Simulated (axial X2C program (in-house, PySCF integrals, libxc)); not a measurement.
**All-electron X2C curves of AtO**

What are the state, bond length, wavenumber and bond energy of AtO, and what does spin–orbit coupling change?

Computed with an in-house X2C program for linear molecules on PySCF integrals. Level: all-electron X2C, At dyall-cv3z, O dyall-av3z.

All values are calculated.

### 1 Input

task.json

```json
{"zs": [85, 8], "q": 0, "bas": ["dyall-cv3z", "dyall-av3z"], "levels": ["PBE0", "HF", "BHandHLYP"], "cc": true, "r0": 2.1, "thr": -1.0, "nmax": 90, "npts": 10, "nst": 2, "ntry": 6}
```

Keys: zs atomic numbers; q charge; bas basis sets; levels methods (HF also brings MP2); cc coupled cluster on or off; r0 starting distance in Å; thr threshold in hartree for freezing inner shells (an s shell follows its p shell); nmax most natural virtual spinors; npts points asked for on the curve; nst determinants followed; ntry starts of the search.

Run with:

```console
$ python so2c.py task.json out
```

Spin-free means the one-electron spin-free X2C Hamiltonian; two-component (2c) means X2C with spin–orbit coupling and atomic mean-field two-electron Coulomb and Gaunt terms. Basis: At dyall-cv3z contracted to [12s14p10d5f1g], O dyall-av3z contracted to [7s6p3d2f]; Gaussian nuclei, density fitting. Masses: At 209.987 u, O 15.995 u.

Notation: σ, π±, δ± give the projection m of an orbital's angular momentum (0, ±1, ±2), α and β its spin, Λ and M_S the sums; ω is the projection of a spinor's total angular momentum and Ω the sum. Logs are in hartree.

The results follow Hamiltonian by Hamiltonian and level by level.

### 2 Which state to follow

PBE0 moves the distance from 2.100 Å to 1.977 Å and compares determinants there.

Spin-free determinants:

| ΔE (eV) | state | open shells |
| --- | --- | --- |
| 0.00 | M_S = 1/2, Λ = 1 | beyond closed shells: π+α, π+β, π-α |
| 1.90 | M_S = 3/2, Λ = 0 | beyond closed shells: σα, π+α, π-α |
| 2.43 | M_S = 1/2, Λ = 0 | beyond closed shells: σβ, π+α, π-α |
| 3.05 | M_S = 1/2, Λ = 0 | beyond closed shells: σα, π+β, π-α |
| 3.05 | M_S = 1/2, Λ = 2 | beyond closed shells: σα, π+α, π+β |
| 3.37 | M_S = 1/2, Λ = 0 | beyond closed shells: σα |
| 3.96 | M_S = 3/2, Λ = 2 | beyond closed shells: σα, 2 × π+α, 2 × π+β, 2 × π-α |

Two-component determinants:

| ΔE (eV) | state | open shells |
| --- | --- | --- |
| 0.00 | Ω = 3/2 | excess of +ω over −ω: ω = 3/2 |
| 0.66 | Ω = 1/2 | excess of +ω over −ω: ω = 1/2 |
| 2.57 | Ω = 1/2 | excess of +ω over −ω: ω = 1/2 |
| 2.71 | Ω = 1/2 | excess of +ω over −ω: 2 × ω = -1/2, ω = 3/2 |
| 2.98 | Ω = 5/2 | excess of +ω over −ω: 2 × ω = 1/2, ω = 3/2 |
| 3.59 | Ω = 7/2 | excess of +ω over −ω: ω = 1/2, 2 × ω = 3/2 |
| 4.08 | Ω = 5/2 | excess of +ω over −ω: ω = -1/2, 2 × ω = 3/2 |

### 3 PBE0, spin-free

State followed: M_S = 1/2, Λ = 1 (beyond closed shells: π+α, π+β, π-α). The scan is laid around 1.977 Å, a first estimate of the minimum, and this SCF restarts from the orbitals of the search.

Output at 1.977 Å:

```text
spin-free X2C-1e  PBE0
basis functions 202  fitting functions 1102  grid points 5078
iter        total energy     max residual
   1     -22948.819466212     1.81e-05
   2     -22948.819466214     3.34e-05
   3     -22948.819466220     1.20e-05
   4     -22948.819466223     5.15e-06
   5     -22948.819466224     6.42e-07
converged
one-electron -31684.12937506  Coulomb 8982.71480034  exact exchange -105.71837052  xc functional -323.69992687  nuclear repulsion 182.01340588
```

Along the bond, energies from the lowest point:

| R (Å) | E (eV) | μ (D) | HOMO (eV) | LUMO (eV) | iterations |
| --- | --- | --- | --- | --- | --- |
| 1.720 | 1.0366 | -2.65 | -6.36 | -4.08 | 13 |
| 1.799 | 0.3933 | -2.80 | -6.56 | -4.20 | 13 |
| 1.858 | 0.1356 | -2.87 | -6.70 | -4.28 | 13 |
| 1.918 | 0.0166 | -2.90 | -6.84 | -4.35 | 13 |
| 1.977 | 0.0000 | -2.90 | -6.97 | -4.41 | 5 |
| 2.046 | 0.0732 | -2.88 | -7.12 | -4.45 | 13 |
| 2.115 | 0.2146 | -2.83 | -7.26 | -4.48 | 13 |
| 2.204 | 0.4580 | -2.75 | -7.42 | -4.49 | 14 |
| 2.313 | 0.7997 | -2.65 | -7.58 | -4.47 | 14 |
| 2.471 | 1.2853 | -2.38 | -7.77 | -4.89 | 14 |

Dipoles are positive if O is the positive end.

Outer orbitals at the reference distance:

| symmetry | occupied | ε (eV) | atomic character |
| --- | --- | --- | --- |
| σα | yes | -27.41 | 75% O s, 12% At s, 5% At p |
| σβ | yes | -26.20 | 69% O s, 17% At s, 5% At p |
| σα | yes | -21.25 | 66% At s, 14% O s, 11% O p |
| σβ | yes | -20.67 | 61% At s, 19% O s, 10% O p |
| σα | yes | -11.25 | 62% O p, 29% At p, 4% O s |
| π+α | yes | -10.79 | 76% O p, 21% At p |
| π-α | yes | -10.79 | 76% O p, 21% At p |
| σβ | yes | -10.78 | 59% O p, 32% At p, 5% O s |
| π+β | yes | -9.85 | 61% O p, 36% At p |
| π-β | yes | -8.91 | 60% At p, 36% O p, 3% O d |
| π+α | yes | -7.68 | 71% At p, 22% O p, 3% O d |
| π-α | yes | -7.68 | 71% At p, 22% O p, 3% O d |
| π+β | yes | -6.97 | 57% At p, 36% O p, 4% At d |
| π-β | no | -4.41 | 59% O p, 32% At p, 5% At d |
| σα | no | -2.53 | 52% At p, 23% O p, 13% At d |
| σβ | no | -2.23 | 49% At p, 25% O p, 14% At d |
| σα | no | 1.13 | 43% O s, 19% O p, 18% At s |

PBE0 fields in the half plane through the axis: z from -2.4 to 4.2 Å across, distance from the axis 0.15 to 2.25 Å upwards; At lies at z = 0 and O at z = 1.977 Å; the ELF is damped to zero where the density is low.

log10 density (e/bohr³). Ten even steps from '0' (-5.34 ) to '9' (1.99 ):
```
11222333333322222111000
12233344443333322221100
12333444444433333322110
22334455555444444332211
23344555555555554433221
23345566666555665543321
23345567776656666544321
23445678987666776654321
```

ELF. Ten even steps from '0' (0.00 ) to '9' (0.87 ):
```
00002356542100000000000
00024678874100000000000
00135789986200011000000
00146899987311233210000
00146877666423677521000
00136644443346999741000
00135547774368999852000
00135463536278119862000
```

Re = 1.958 Å, ωe = 653 cm⁻¹, ωexe = 3.5 cm⁻¹, Be = 0.2958 cm⁻¹, De = 2.23 eV, μ = -2.91 D.

### 4 HF, spin-free

Output at 1.977 Å:

```text
spin-free X2C-1e  HF
basis functions 202  fitting functions 1102  grid points 5078
iter        total energy     max residual
   1     -22942.274650920     5.86e-01
   2     -22942.317634391     2.26e-02
   3     -22942.323993390     2.41e-02
   4     -22942.327155697     1.60e-02
   5     -22942.329908973     1.34e-02
   6     -22942.332333993     4.36e-03
   7     -22942.332749321     9.91e-04
   8     -22942.332796931     9.48e-04
   9     -22942.332827466     6.26e-04
  10     -22942.332840840     4.24e-04
  11     -22942.332862434     3.63e-04
  12     -22942.332871523     1.37e-04
  13     -22942.332872676     5.74e-05
  14     -22942.332872785     1.56e-05
  15     -22942.332872794     2.04e-06
  16     -22942.332872794     5.94e-07
converged
one-electron -31684.34574022  Coulomb 8983.06724064  exact exchange -423.06777909  xc functional 0.00000000  nuclear repulsion 182.01340588
```

No constants are quoted: the lowest point is the long end of the scan.

### 5 BHandHLYP, spin-free

Output at 1.977 Å:

```text
spin-free X2C-1e  BHandHLYP
basis functions 202  fitting functions 1102  grid points 5078
iter        total energy     max residual
   1     -22948.796918129     1.90e-01
   2     -22948.801159778     9.41e-03
   3     -22948.801644218     4.38e-03
   4     -22948.802008034     6.53e-03
   5     -22948.802206549     2.15e-03
   6     -22948.802495467     1.40e-03
   7     -22948.802574844     3.27e-04
   8     -22948.802577927     7.38e-05
   9     -22948.802578215     4.01e-05
  10     -22948.802578292     2.52e-05
  11     -22948.802578349     1.73e-05
  12     -22948.802578367     2.10e-06
  13     -22948.802578367     5.25e-07
converged
one-electron -31684.52359257  Coulomb 8983.15768067  exact exchange -211.47643027  xc functional -217.97364208  nuclear repulsion 182.01340588
```

Re = 1.981 Å, ωe = 595 cm⁻¹, Be = 0.2891 cm⁻¹, De = 1.53 eV, μ = -2.61 D.

### 6 Correlated methods, spin-free

Correlated methods: 13 electrons correlated (frozen shells, counted by type: At 5 s, 4 p, 3 d, 1 f; O 1 s), 231 virtual spinors in MP2, 90 natural virtuals in coupled cluster.

Output of the correlated part at 1.977 Å:

```text
correlated 13  virtual 231  natural virtual 90  E(MP2) -0.335991065  MP2 remainder -0.017400642
iter   CCSD correlation   residual
   1     -0.329454868   1.31e-01
   2     -0.339198015   6.64e-02
   3     -0.344101920   4.09e-02
   4     -0.346183240   2.64e-02
   5     -0.347604661   1.30e-02
   6     -0.347745511   4.92e-03
   7     -0.347820735   2.17e-03
   8     -0.347835618   1.02e-03
   9     -0.347814124   4.36e-04
  10     -0.347825725   1.92e-04
  11     -0.347823454   6.87e-05
  12     -0.347824394   2.42e-05
  13     -0.347824131   9.84e-06
  14     -0.347824046   3.42e-06
  15     -0.347823966   1.60e-06
  16     -0.347823918   8.29e-07
  17     -0.347823897   3.99e-07
  18     -0.347823890   2.09e-07
(T) -0.013983221  T1 0.0700  D1 0.2297  max T2 0.101
```

T1 in the output is the amplitude norm over the root of the electron number; divide by √2 for the Lee–Taylor value.

MP2: No constants are quoted: the reference is strongly spin-contaminated.

CCSD: Re = 1.984 Å, ωe = 609 cm⁻¹, Be = 0.288 cm⁻¹, De = 1.84 eV. T1 at Re = 0.049 (Lee–Taylor, the printed value over √2).

CCSD(T): Re = 1.986 Å, ωe = 607 cm⁻¹, Be = 0.2877 cm⁻¹, De = 2.05 eV. T1 at Re = 0.049 (Lee–Taylor, the printed value over √2).

### 7 A higher determinant, spin-free

State: M_S = 3/2, Λ = 0 (beyond closed shells: σα, π+α, π-α).

Output at the reference distance:

```text
spin-free X2C-1e  PBE0
basis functions 202  fitting functions 1102  grid points 5078
iter        total energy     max residual
   1     -22948.749564741     7.69e-06
   2     -22948.749564741     1.86e-05
converged
one-electron -31683.88977990  Coulomb 8982.56335096  exact exchange -105.72296180  xc functional -323.71357988  nuclear repulsion 182.01340588
```

| R (Å) | E above the lowest PBE0 point (eV) |
| --- | --- |
| 1.720 | 3.926 |
| 1.799 | 3.001 |
| 1.858 | 2.514 |
| 1.918 | 2.158 |
| 1.977 | 1.902 |
| 2.046 | 1.702 |
| 2.115 | 1.582 |
| 2.204 | 1.516 |
| 2.313 | 1.529 |

No constants are quoted: too few points lie around the minimum for a second fit to confirm the first.

### 8 The spin-free curves together

Energy (eV) of the followed determinant, spin-free, from each level's lowest point:

| R (Å) | PBE0 | HF | MP2 (spin-contaminated) | CCSD | CCSD(T) | BHandHLYP |
| --- | --- | --- | --- | --- | --- | --- |
| 1.720 | 1.037 | 1.497 | 0.946 | n/a | n/a | 1.095 |
| 1.799 | 0.393 | 0.746 | 0.421 | 0.471 | 0.474 | 0.449 |
| 1.858 | 0.136 | 0.393 | 0.181 | 0.194 | 0.196 | 0.181 |
| 1.918 | 0.017 | 0.178 | 0.044 | 0.048 | 0.050 | 0.043 |
| 1.977 | 0.000 | 0.069 | 0.000 | 0.000 | 0.000 | 0.000 |
| 2.046 | 0.073 | 0.035 | 0.083 | 0.035 | 0.033 | 0.037 |
| 2.115 | 0.215 | 0.048 | 0.349 | 0.146 | 0.144 | 0.141 |
| 2.204 | 0.458 | 0.059 | 0.773 | 0.367 | 0.366 | 0.336 |
| 2.313 | 0.800 | 0.043 | 1.159 | n/a | n/a | 0.608 |
| 2.471 | 1.285 | 0.000 | 1.485 | n/a | n/a | 0.944 |

(Continued in part 2 of 2.)

Cost: 13 timed runs behind this (inputs of 2 atoms) took 4.9 to 53 s of wall time each (median 10 s), on one thread of Arm Neoverse V1. The hosts were shared with other jobs.
